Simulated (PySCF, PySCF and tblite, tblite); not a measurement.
**C5H7NO: telling isomers apart by computed NMR**

Can the signals of one isomer of C5H7NO be assigned among several candidates?

Computed with tblite 0.8.0 (tight binding) and PySCF 2.14.0 (DFT, with response routines of our own); each step states its level. Atoms count from 0 throughout.

## 1. The molecule as given

14 atoms, charge 0, multiplicity 1; geometry from: MMFF94s geometry. This is the first candidate.

Bonds of the start (Å): C0–H7 1.09, C0–H8 1.10, C0–H9 1.08, C0–O1 1.43, C2–C3 1.50, C2–C4 1.52, C2–H10 1.09, C3–C4 1.51, C3–H11 1.10, C3–H12 1.07, C4–C5 1.44, C4–H13 1.08, C5–N6 1.16, O1–C2 1.42.

## 2. GFN2-xTB relaxation, isomer A, conformer 1

What the job is given:

```
{"job": {"xc": "GFN2-xTB", "basis": "xTB", "kind": "relax"}, "charge": 0, "multiplicity": 1}
C      2.244900    -0.014200     0.083500
O      1.098100    -0.865600     0.108400
C     -0.066400    -0.264700    -0.445000
C     -1.351700    -1.008100    -0.210800
C     -1.086500     0.267100     0.546900
C     -1.829700     1.447400     0.193800
N     -2.416500     2.406600    -0.092200
H      2.506000     0.230500    -0.946300
H      2.037200     0.904800     0.642400
H      3.073000    -0.530200     0.557500
H      0.012500     0.218200    -1.420800
H     -1.294400    -1.947700     0.355200
H     -2.097700    -1.021800    -0.982900
H     -0.829600     0.177200     1.588200
```

Command:

```bash
OMP_NUM_THREADS=1 python ens_run.py task.json out
```

One launch serves the whole session.

The program printed:

```text
step      E/eV     max force
  0    -576.50947    1.924
  1    -576.50565    4.733
  2    -576.56961    0.821
  3    -576.58516    0.411
  4    -576.59303    0.292
  5    -576.60506    0.362
  6    -576.60867    0.192
  7    -576.61122    0.094
  8    -576.61198    0.087
  9    -576.61254    0.067
 10    -576.61291    0.046
 11    -576.61321    0.038
 12    -576.61321    0.038
 13    -576.61332    0.056
 14    -576.61349    0.150
 15    -576.61370    0.040
 16    -576.61382    0.057
 17    -576.61422    0.106
 18    -576.61448    0.094
 19    -576.61470    0.044
 20    -576.61487    0.063
 21    -576.61507    0.078
 22    -576.61526    0.059
 23    -576.61544    0.038
 24    -576.61564    0.056
 25    -576.61592    0.101
 26    -576.61624    0.109
 27    -576.61654    0.068
 28    -576.61680    0.051
 29    -576.61709    0.073
 30    -576.61750    0.121
 31    -576.61798    0.117
 32    -576.61835    0.059
 33    -576.61854    0.029
 34    -576.61867    0.052
 35    -576.61879    0.059
 36    -576.61891    0.040
 37    -576.61905    0.030
 38    -576.61923    0.058
 39    -576.61950    0.098
 40    -576.61983    0.107
 41    -576.62013    0.070
 42    -576.62031    0.027
 43    -576.62042    0.039
 44    -576.62052    0.051
 45    -576.62061    0.037
 46    -576.62069    0.022
 47    -576.62075    0.025
 48    -576.62082    0.033
 49    -576.62088    0.028
 50    -576.62094    0.019
 51    -576.62099    0.019
 52    -576.62104    0.028
 53    -576.62108    0.019
 54    -576.62111    0.015
 55    -576.62115    0.017
 56    -576.62119    0.024
 57    -576.62124    0.023
 58    -576.62128    0.017
 59    -576.62132    0.018
 60    -576.62136    0.027
 61    -576.62141    0.025
 62    -576.62145    0.018
 63    -576.62148    0.012
 64    -576.62150    0.013
 65    -576.62151    0.013
 66    -576.62153    0.011
 67    -576.62155    0.013
 68    -576.62157    0.010
 69    -576.62157    0.009
 70    -576.62158    0.005
 71    -576.62158    0.004
 72    -576.62158    0.005
 73    -576.62159    0.005
 74    -576.62159    0.003
```

Hardware: 1 thread of Arm Neoverse V1, shared host.

Gain 0.112 eV; displacement 0.12 Å root mean square.

**GFN2-xTB relaxation, isomer A, conformer 2**

What the job is given:

```
{"job": {"xc": "GFN2-xTB", "basis": "xTB", "kind": "relax"}, "charge": 0, "multiplicity": 1}
C      2.154000     0.813300    -0.213200
O      1.076400     0.523700     0.673600
C     -0.156900     0.262700     0.007700
C     -0.510700    -1.172500    -0.214800
C     -1.233800    -0.385800     0.858700
C     -2.607200    -0.017700     0.635400
N     -3.708000     0.280400     0.449300
H      3.062300     0.977000     0.376000
H      2.311200    -0.021700    -0.900100
H      1.919800     1.728400    -0.767900
H     -0.495300     0.980500    -0.747600
H      0.198000    -1.930500     0.126900
H     -1.042700    -1.444100    -1.105300
H     -0.967700    -0.594000     1.880700
```

The program printed:

```text
step      E/eV     max force
  0    -576.50246    1.440
  1    -576.50887    3.265
  2    -576.54343    0.751
  3    -576.55873    0.511
  4    -576.57114    0.266
  5    -576.57917    0.189
  6    -576.58198    0.149
  7    -576.58441    0.091
  8    -576.58542    0.065
  9    -576.58598    0.048
 10    -576.58632    0.042
 11    -576.58660    0.050
 12    -576.58684    0.052
 13    -576.58710    0.047
 14    -576.58738    0.046
 15    -576.58765    0.045
 16    -576.58787    0.036
 17    -576.58787    0.036
 18    -576.58795    0.032
 19    -576.58798    0.149
 20    -576.58809    0.053
 21    -576.58813    0.023
 22    -576.58819    0.017
 23    -576.58827    0.038
 24    -576.58834    0.040
 25    -576.58845    0.025
 26    -576.58858    0.025
 27    -576.58875    0.047
 28    -576.58894    0.050
 29    -576.58913    0.047
 30    -576.58930    0.037
 31    -576.58946    0.039
 32    -576.58960    0.042
 33    -576.58975    0.038
 34    -576.58991    0.032
 35    -576.59003    0.026
 36    -576.59012    0.024
 37    -576.59019    0.026
 38    -576.59029    0.026
 39    -576.59040    0.023
 40    -576.59052    0.029
 41    -576.59061    0.030
 42    -576.59071    0.027
 43    -576.59082    0.030
 44    -576.59092    0.024
 45    -576.59101    0.020
 46    -576.59109    0.023
 47    -576.59115    0.017
 48    -576.59121    0.018
 49    -576.59126    0.014
 50    -576.59130    0.020
 51    -576.59134    0.021
 52    -576.59139    0.020
 53    -576.59145    0.021
 54    -576.59149    0.017
 55    -576.59152    0.012
 56    -576.59154    0.012
 57    -576.59156    0.013
 58    -576.59158    0.011
 59    -576.59159    0.009
 60    -576.59160    0.009
 61    -576.59161    0.007
 62    -576.59162    0.008
 63    -576.59163    0.011
 64    -576.59164    0.013
 65    -576.59166    0.012
 66    -576.59168    0.011
 67    -576.59170    0.011
 68    -576.59171    0.008
 69    -576.59173    0.010
 70    -576.59174    0.009
 71    -576.59175    0.008
 72    -576.59176    0.007
 73    -576.59177    0.006
 74    -576.59177    0.008
 75    -576.59179    0.010
 76    -576.59180    0.012
 77    -576.59183    0.013
 78    -576.59185    0.016
 79    -576.59188    0.015
 80    -576.59189    0.009
 81    -576.59190    0.007
 82    -576.59191    0.005
 83    -576.59191    0.004
```

Hardware: 1 thread of Arm Neoverse V1, shared host.

The energy fell by 0.089 eV, and the atoms moved 0.10 Å (root mean square).

## 3. Shieldings, isomer A, conformer 1: KT2/pcSseg-1 in tetrahydrofuran

What the job is given:

```
{"job": {"xc": "KT2", "basis": "pcSseg-1", "solvent": "tetrahydrofuran", "kind": "nmr", "pop": true}, "charge": 0, "multiplicity": 1}
C      2.167456     0.014769     0.099476
O      1.103812    -0.906867    -0.007210
C     -0.066687    -0.344168    -0.480108
C     -1.347825    -1.035283    -0.177650
C     -1.039122     0.271290     0.521658
C     -1.739813     1.446757     0.157376
N     -2.289613     2.403266    -0.150761
H      2.402267     0.458761    -0.874493
H      1.930381     0.817840     0.806126
H      3.025221    -0.548151     0.460164
H      0.033599     0.169256    -1.436409
H     -1.298605    -1.928694     0.424394
H     -2.118550    -1.038520    -0.933032
H     -0.763199     0.219273     1.568304
```

The program printed:

```text
coarse grid: 11920 points
cycle   1  E = -329.9128202999  dE =  9.504e-01  |g| = 7.124e-01  |ddm| = 3.401e+00
cycle   2  E = -329.5924909564  dE =  3.203e-01  |g| = 1.421e+00  |ddm| = 2.313e+00
cycle   3  E = -329.9969927431  dE = -4.045e-01  |g| = 2.836e-01  |ddm| = 1.776e+00
cycle   4  E = -330.0142470500  dE = -1.725e-02  |g| = 1.060e-01  |ddm| = 2.777e-01
cycle   5  E = -330.0164253147  dE = -2.178e-03  |g| = 3.642e-02  |ddm| = 1.101e-01
cycle   6  E = -330.0166994442  dE = -2.741e-04  |g| = 7.576e-03  |ddm| = 3.593e-02
cycle   7  E = -330.0167113288  dE = -1.188e-05  |g| = 2.352e-03  |ddm| = 7.401e-03
cycle   8  E = -330.0167126907  dE = -1.362e-06  |g| = 3.494e-04  |ddm| = 2.445e-03
final grid: 115848 points
cycle   9  E = -330.0464321058  dE = -2.735e-04  |g| = 1.398e-02  |ddm| = 6.199e-02
cycle  10  E = -330.0464026176  dE =  2.949e-05  |g| = 1.789e-02  |ddm| = 3.052e-02
cycle  11  E = -330.0464747361  dE = -7.212e-05  |g| = 3.429e-03  |ddm| = 1.927e-02
cycle  12  E = -330.0464771029  dE = -2.367e-06  |g| = 7.969e-04  |ddm| = 3.596e-03
cycle  13  E = -330.0464771832  dE = -8.026e-08  |g| = 5.344e-04  |ddm| = 1.053e-03
cycle  14  E = -330.0464772442  dE = -6.102e-08  |g| = 1.516e-04  |ddm| = 4.981e-04
cycle  15  E = -330.0464772489  dE = -4.704e-09  |g| = 3.269e-05  |ddm| = 1.146e-04
cycle  16  E = -330.0464772491  dE = -2.342e-10  |g| = 8.408e-06  |ddm| = 2.987e-05
converged SCF energy = -330.0464772491

GIAO shielding tensors (ppm)
atom      isotropic    diamagn.    paramagn.     s11        s22        s33       span
  0 C      123.988     246.532    -122.544     93.701     94.396    183.867     90.166
  1 O      278.380     395.638    -117.258    221.304    270.245    343.593    122.289
  2 C      118.488     246.808    -128.320     71.265     93.526    190.673    119.409
  3 C      168.653     253.962     -85.309    145.198    162.551    198.211     53.013
  4 C      181.932     256.038     -74.107    149.788    166.139    229.868     80.080
  5 C       68.116     258.625    -190.508    -47.678    -38.556    290.583    338.261
  6 N       14.290     344.001    -329.711   -147.015   -121.344    311.230    458.245
  7 H       27.863      29.271      -1.408     24.474     25.448     33.667      9.193
  8 H       27.977      30.665      -2.688     24.373     26.234     33.325      8.953
  9 H       27.665      28.215      -0.550     23.819     25.049     34.128     10.309
 10 H       27.874      31.596      -3.722     23.008     27.589     33.025     10.018
 11 H       30.210      30.388      -0.178     25.478     26.881     38.272     12.794
 12 H       30.321      30.218       0.103     25.338     26.879     38.748     13.410
 13 H       30.081      30.526      -0.445     24.136     28.041     38.065     13.928
```

Run time: 15 s. Hardware: 1 thread of Arm Neoverse V1, shared host; peak memory 0.62 GiB.

This run: HOMO -6.27 eV, LUMO -0.39 eV; dipole 4.29 D.

## 4. Single-point energy, isomer A, conformer 1: PBE0/def2-SVP in tetrahydrofuran

Changed since step 3:

```diff
@@ -1,2 +1,2 @@
-{"job": {"xc": "KT2", "basis": "pcSseg-1", "solvent": "tetrahydrofuran", "kind": "nmr", "pop": true}, "charge": 0, "multiplicity": 1}
+{"job": {"xc": "PBE0", "basis": "def2-SVP", "solvent": "tetrahydrofuran", "kind": "sp"}, "charge": 0, "multiplicity": 1}
 C      2.167456     0.014769     0.099476
```

The program printed:

```text
coarse grid: 11920 points
cycle   1  E = -323.9278259876  dE =  1.046e+00  |g| = 5.825e-01  |ddm| = 4.081e+00
cycle   2  E = -323.8016831517  dE =  1.261e-01  |g| = 9.765e-01  |ddm| = 1.824e+00
cycle   3  E = -323.9935853456  dE = -1.919e-01  |g| = 1.449e-01  |ddm| = 1.193e+00
cycle   4  E = -323.9977189969  dE = -4.134e-03  |g| = 5.932e-02  |ddm| = 1.599e-01
cycle   5  E = -323.9984031550  dE = -6.842e-04  |g| = 1.223e-02  |ddm| = 5.686e-02
cycle   6  E = -323.9984358012  dE = -3.265e-05  |g| = 3.140e-03  |ddm| = 1.678e-02
cycle   7  E = -323.9984378901  dE = -2.089e-06  |g| = 7.221e-04  |ddm| = 3.438e-03
final grid: 115848 points
cycle   8  E = -324.0487410898  dE = -2.612e-05  |g| = 9.731e-03  |ddm| = 3.863e-02
cycle   9  E = -324.0487259542  dE =  1.514e-05  |g| = 1.337e-02  |ddm| = 2.155e-02
cycle  10  E = -324.0487608873  dE = -3.493e-05  |g| = 1.225e-03  |ddm| = 1.372e-02
cycle  11  E = -324.0487611978  dE = -3.105e-07  |g| = 3.110e-04  |ddm| = 1.561e-03
cycle  12  E = -324.0487612143  dE = -1.648e-08  |g| = 1.519e-04  |ddm| = 3.510e-04
cycle  13  E = -324.0487612192  dE = -4.939e-09  |g| = 2.840e-05  |ddm| = 1.500e-04
cycle  14  E = -324.0487612194  dE = -1.994e-10  |g| = 5.396e-06  |ddm| = 4.330e-05
converged SCF energy = -324.0487612194
```

Wall time 6.4 s (1 thread of Arm Neoverse V1, shared host); peak memory 0.6 GiB.

This run: HOMO -7.49 eV, LUMO 0.89 eV; dipole 4.02 D.

## 5. Shieldings, isomer A, conformer 2: KT2/pcSseg-1 in tetrahydrofuran

What the job is given:

```
{"job": {"xc": "KT2", "basis": "pcSseg-1", "solvent": "tetrahydrofuran", "kind": "nmr", "pop": false}, "charge": 0, "multiplicity": 1}
C      2.115045     0.787587    -0.202198
O      1.023057     0.610871     0.673243
C     -0.154902     0.286908     0.017090
C     -0.492896    -1.147211    -0.255034
C     -1.212298    -0.397221     0.846426
C     -2.570498    -0.029787     0.662806
N     -3.665076     0.263608     0.500749
H      2.965546     1.054417     0.421003
H      2.336729    -0.132463    -0.754006
H      1.918836     1.593109    -0.919099
H     -0.482947     1.030998    -0.709318
H      0.210960    -1.902856     0.058414
H     -1.046876    -1.386677    -1.149940
H     -0.945359    -0.631756     1.869408
```

The program printed:

```text
coarse grid: 11920 points
cycle   1  E = -329.9091105431  dE =  9.508e-01  |g| = 7.148e-01  |ddm| = 3.398e+00
cycle   2  E = -329.5960253914  dE =  3.131e-01  |g| = 1.409e+00  |ddm| = 2.132e+00
cycle   3  E = -329.9933372551  dE = -3.973e-01  |g| = 2.887e-01  |ddm| = 1.599e+00
cycle   4  E = -330.0112147805  dE = -1.788e-02  |g| = 1.048e-01  |ddm| = 2.776e-01
cycle   5  E = -330.0133477895  dE = -2.133e-03  |g| = 3.433e-02  |ddm| = 1.058e-01
cycle   6  E = -330.0135873245  dE = -2.395e-04  |g| = 7.714e-03  |ddm| = 3.184e-02
cycle   7  E = -330.0135998584  dE = -1.253e-05  |g| = 2.373e-03  |ddm| = 7.918e-03
cycle   8  E = -330.0136012982  dE = -1.440e-06  |g| = 3.814e-04  |ddm| = 2.723e-03
final grid: 115848 points
cycle   9  E = -330.0443818832  dE = -2.748e-04  |g| = 1.389e-02  |ddm| = 6.147e-02
cycle  10  E = -330.0443498214  dE =  3.206e-05  |g| = 1.823e-02  |ddm| = 3.064e-02
cycle  11  E = -330.0444228322  dE = -7.301e-05  |g| = 3.715e-03  |ddm| = 1.950e-02
cycle  12  E = -330.0444254948  dE = -2.663e-06  |g| = 1.101e-03  |ddm| = 3.338e-03
cycle  13  E = -330.0444257068  dE = -2.120e-07  |g| = 5.711e-04  |ddm| = 1.319e-03
cycle  14  E = -330.0444257771  dE = -7.030e-08  |g| = 1.271e-04  |ddm| = 4.853e-04
cycle  15  E = -330.0444257803  dE = -3.169e-09  |g| = 3.285e-05  |ddm| = 1.139e-04
cycle  16  E = -330.0444257805  dE = -2.516e-10  |g| = 8.169e-06  |ddm| = 3.379e-05
converged SCF energy = -330.0444257805

GIAO shielding tensors (ppm)
atom      isotropic    diamagn.    paramagn.     s11        s22        s33       span
  0 C      124.715     245.914    -121.199     93.972     95.815    184.359     90.387
  1 O      284.915     396.173    -111.258    242.600    264.236    347.909    105.309
  2 C      120.203     246.726    -126.523     72.742     94.306    193.563    120.821
  3 C      168.681     252.652     -83.971    143.125    160.011    202.905     59.780
  4 C      181.078     257.040     -75.962    153.407    165.444    224.384     70.977
  5 C       68.305     258.054    -189.749    -47.000    -39.899    291.813    338.813
  6 N       13.457     343.199    -329.742   -146.382   -128.372    315.126    461.508
  7 H       27.714      28.080      -0.366     23.847     25.019     34.277     10.430
  8 H       28.038      29.931      -1.893     24.074     26.091     33.948      9.873
  9 H       27.979      29.071      -1.092     24.308     25.554     34.076      9.768
 10 H       27.899      31.754      -3.854     23.019     27.436     33.242     10.223
 11 H       30.320      30.861      -0.542     26.299     26.466     38.194     11.895
 12 H       30.535      31.156      -0.622     25.519     27.005     39.080     13.561
 13 H       29.937      29.614       0.323     23.247     28.421     38.142     14.895
```

Run time: 13 s. Hardware: 1 thread of Arm Neoverse V1, shared host; peak memory 0.7 GiB.

Key values: HOMO -6.25 eV, LUMO -0.40 eV; dipole 5.68 D.

## 6. Single-point energy, isomer A, conformer 2: PBE0/def2-SVP in tetrahydrofuran

Changed since step 5:

```diff
@@ -1,2 +1,2 @@
-{"job": {"xc": "KT2", "basis": "pcSseg-1", "solvent": "tetrahydrofuran", "kind": "nmr", "pop": false}, "charge": 0, "multiplicity": 1}
+{"job": {"xc": "PBE0", "basis": "def2-SVP", "solvent": "tetrahydrofuran", "kind": "sp"}, "charge": 0, "multiplicity": 1}
 C      2.115045     0.787587    -0.202198
```

The program printed:

```text
coarse grid: 11920 points
cycle   1  E = -323.9249714693  dE =  1.046e+00  |g| = 5.845e-01  |ddm| = 4.067e+00
cycle   2  E = -323.8020512168  dE =  1.229e-01  |g| = 9.697e-01  |ddm| = 1.587e+00
cycle   3  E = -323.9910312004  dE = -1.890e-01  |g| = 1.481e-01  |ddm| = 9.999e-01
cycle   4  E = -323.9953416204  dE = -4.310e-03  |g| = 5.910e-02  |ddm| = 1.611e-01
cycle   5  E = -323.9960208394  dE = -6.792e-04  |g| = 1.182e-02  |ddm| = 5.254e-02
cycle   6  E = -323.9960508826  dE = -3.004e-05  |g| = 3.222e-03  |ddm| = 1.452e-02
cycle   7  E = -323.9960531333  dE = -2.251e-06  |g| = 7.047e-04  |ddm| = 3.674e-03
final grid: 115848 points
cycle   8  E = -324.0470972285  dE = -2.644e-05  |g| = 9.956e-03  |ddm| = 3.732e-02
cycle   9  E = -324.0470814589  dE =  1.577e-05  |g| = 1.364e-02  |ddm| = 2.090e-02
cycle  10  E = -324.0471180909  dE = -3.663e-05  |g| = 1.177e-03  |ddm| = 1.248e-02
cycle  11  E = -324.0471183816  dE = -2.907e-07  |g| = 2.800e-04  |ddm| = 1.364e-03
cycle  12  E = -324.0471183933  dE = -1.168e-08  |g| = 1.605e-04  |ddm| = 3.273e-04
cycle  13  E = -324.0471183988  dE = -5.549e-09  |g| = 2.825e-05  |ddm| = 1.516e-04
cycle  14  E = -324.0471183990  dE = -1.911e-10  |g| = 5.529e-06  |ddm| = 3.931e-05
converged SCF energy = -324.0471183990
```

It took 6.3 s on 1 thread of Arm Neoverse V1, shared host; peak memory 0.6 GiB.

Key values: HOMO -7.54 eV, LUMO 0.88 eV; dipole 5.48 D.

## 7. Couplings, isomer A, conformer 1: B3LYP/6-31G*+pcJ-1

What the job is given:

```
{"job": {"xc": "B3LYP", "basis": {"default": "6-31G*", "H": "pcJ-1"}, "nuclei": ["H", "F", "P", "Si", "B"], "kind": "j"}, "charge": 0, "multiplicity": 1}
C      2.167456     0.014769     0.099476
O      1.103812    -0.906867    -0.007210
C     -0.066687    -0.344168    -0.480108
C     -1.347825    -1.035283    -0.177650
C     -1.039122     0.271290     0.521658
C     -1.739813     1.446757     0.157376
N     -2.289613     2.403266    -0.150761
H      2.402267     0.458761    -0.874493
H      1.930381     0.817840     0.806126
H      3.025221    -0.548151     0.460164
H      0.033599     0.169256    -1.436409
H     -1.298605    -1.928694     0.424394
H     -2.118550    -1.038520    -0.933032
H     -0.763199     0.219273     1.568304
```

The program printed:

```text
coarse grid: 11920 points
cycle   1  E = -324.6162403161  dE =  1.086e+00  |g| = 6.696e-01  |ddm| = 3.576e+00
cycle   2  E = -324.3795342369  dE =  2.367e-01  |g| = 1.258e+00  |ddm| = 1.918e+00
cycle   3  E = -324.7019276793  dE = -3.224e-01  |g| = 2.232e-01  |ddm| = 1.365e+00
cycle   4  E = -324.7122100745  dE = -1.028e-02  |g| = 8.024e-02  |ddm| = 2.284e-01
cycle   5  E = -324.7134589935  dE = -1.249e-03  |g| = 2.216e-02  |ddm| = 8.684e-02
cycle   6  E = -324.7135674464  dE = -1.085e-04  |g| = 4.524e-03  |ddm| = 2.373e-02
cycle   7  E = -324.7135718258  dE = -4.379e-06  |g| = 1.133e-03  |ddm| = 4.505e-03
final grid: 115848 points
cycle   8  E = -324.6576743448  dE = -3.532e-05  |g| = 6.132e-03  |ddm| = 2.515e-02
cycle   9  E = -324.6576686947  dE =  5.650e-06  |g| = 7.992e-03  |ddm| = 1.143e-02
cycle  10  E = -324.6576829220  dE = -1.423e-05  |g| = 2.051e-03  |ddm| = 7.286e-03
cycle  11  E = -324.6576837928  dE = -8.708e-07  |g| = 4.375e-04  |ddm| = 1.987e-03
cycle  12  E = -324.6576838289  dE = -3.604e-08  |g| = 1.629e-04  |ddm| = 4.215e-04
cycle  13  E = -324.6576838338  dE = -4.956e-09  |g| = 4.046e-05  |ddm| = 1.665e-04
cycle  14  E = -324.6576838342  dE = -3.779e-10  |g| = 7.663e-06  |ddm| = 5.226e-05
converged SCF energy = -324.6576838342

Indirect spin-spin couplings (Hz)
  i      j    bonds     total        FC       PSO       DSO        SD
  7 H    8 H    2     -9.418    -8.886     1.873    -2.405         -
  7 H    9 H    2    -12.225   -11.581     2.013    -2.657         -
  7 H   10 H    4      0.689     0.182    -1.051     1.558         -
  7 H   11 H    5     -0.340     0.091     0.966    -1.397         -
  7 H   12 H    5     -0.352    -0.042     0.716    -1.025         -
  7 H   13 H    5     -0.378    -0.068     0.719    -1.029         -
  8 H    9 H    2    -11.885   -11.257     1.991    -2.618         -
  8 H   10 H    4      0.583     0.736     0.383    -0.537         -
  8 H   11 H    5     -0.295    -0.002     0.668    -0.961         -
  8 H   12 H    5     -0.370     0.026     0.953    -1.349         -
  8 H   13 H    5      0.365    -0.083    -0.966     1.414         -
  9 H   10 H    4     -0.951    -0.352     1.239    -1.837         -
  9 H   11 H    5     -0.341    -0.062     0.633    -0.912         -
  9 H   12 H    5     -0.214     0.221     1.005    -1.440         -
 10 H   11 H    3      3.712     4.584     1.852    -2.724         -
 10 H   12 H    3      8.118     8.046     0.157    -0.086         -
 10 H   13 H    3      1.989     2.756     1.803    -2.570         -
 11 H   12 H    2     -8.178    -7.520     2.309    -2.967         -
 11 H   13 H    3     11.847    11.678     0.181    -0.011         -
 12 H   13 H    3      6.409     7.146     1.929    -2.666         -
```

Wall time 16 s (1 thread of Arm Neoverse V1, shared host); peak memory 0.79 GiB.

Key values: HOMO -7.23 eV, LUMO 0.76 eV; dipole 3.40 D.

(Continued in part 2 of 4.)
